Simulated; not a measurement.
This was printed by a script on the program, Python API, for a ladder of methods at one geometry of C2H2AsFSe, SMILES FC1=C[Se][AsH]1. What did the script look like? Level of theory (for the species named): BLYP, def2-SVP basis, multiplicity 1. The script varies functional: blyp, hse06, lc_wpbe, pbe0, lda.

Contents of `c2h2asfse.xyz`:
```text
7

F    -0.52600    0.69980    1.85100
C    -0.24710    0.18850    0.64380
C     0.24560   -1.04710    0.31820
Se    1.01300   -0.60590   -1.45840
As   -0.90390    0.60750   -1.17760
H     0.55460   -1.86840    0.96430
H    -0.07510    1.95770   -1.18700
```

`python methods.py` gives:
```text
functional    E (Ha)        dipole (D)   HOMO (eV)  LUMO (eV)
blyp         -4813.949566     0.450      -4.635     -1.756
hse06        -4813.161598     0.438      -5.673     -1.509
lc_wpbe      -4813.151141     0.473      -8.676      1.113
pbe0         -4813.163847     0.443      -6.067     -1.125
lda          -4805.866919     0.332      -4.992     -2.147
```

The script that was run (others could print the same):

`methods.py`:
```python
"""C2H2AsFSe at several levels of theory."""

from pathlib import Path

import dft as az
import numpy as np


def main() -> None:
    mol = az.Crystal.molecule_from_extxyz("c2h2asfse.xyz")

    calculation = mol.calculation().basis(gaussian="def2-SVP")

    print("functional    E (Ha)        dipole (D)   HOMO (eV)  LUMO (eV)")
    for name in ["blyp", "hse06", "lc_wpbe", "pbe0", "lda"]:
        data = calculation.functional(name).forces().orbitals().run(threads=1, pin="off", runs_dir="runs").report
        lines = Path(data["orbitals_path"]).read_text().splitlines()
        field_of = lambda key: [line.split("=")[1].strip() for line in lines if line.startswith(key)]
        orbitals = [(27.211386 * float(e), s, float(n)) for e, s, n in zip(field_of("Ene="), field_of("Spin="), field_of("Occup="))]
        homo = max(e for e, _, n in orbitals if n > 0.5)
        lumo = min(e for e, _, n in orbitals if n < 0.5)
        dipole = 4.803205 * np.linalg.norm(data["charge_distribution"]["dipole_moment_e_ang"])
        print(f"{name:10s} {data['free_energy_ev'] / 27.211386246:14.6f} {dipole:9.3f} {homo:11.3f} {lumo:10.3f}")


if __name__ == "__main__":
    main()
```

Reading the output:
- These settings explore the input space; basis and method may be short of convergence.
- The geometry is a force-field or estimated start, not a minimum of this method, and the basis set is short of its limit. A lower total doesn't mark the better method: functionals have no common bound, and MP2 and coupled cluster aren't variational.
- Levels such as HOMO and LUMO are orbital energies: with these approximate functionals they aren't the ionisation energy and electron affinity, and their gap isn't the fundamental gap.
- hse06 follows the composition of plane-wave codes, whose totals differ by tens of mHa, up to about 0.1 Ha, from the form usual in Gaussian-basis programs (wpbeh).
- Wall time of the script: 13 s on 1 thread of AMD EPYC 9R45 96-Core Processor (Zen 5), with other jobs on the host, peak memory 0.39 GiB.

(Lines on the test bed's own set-up are left out of the output.)
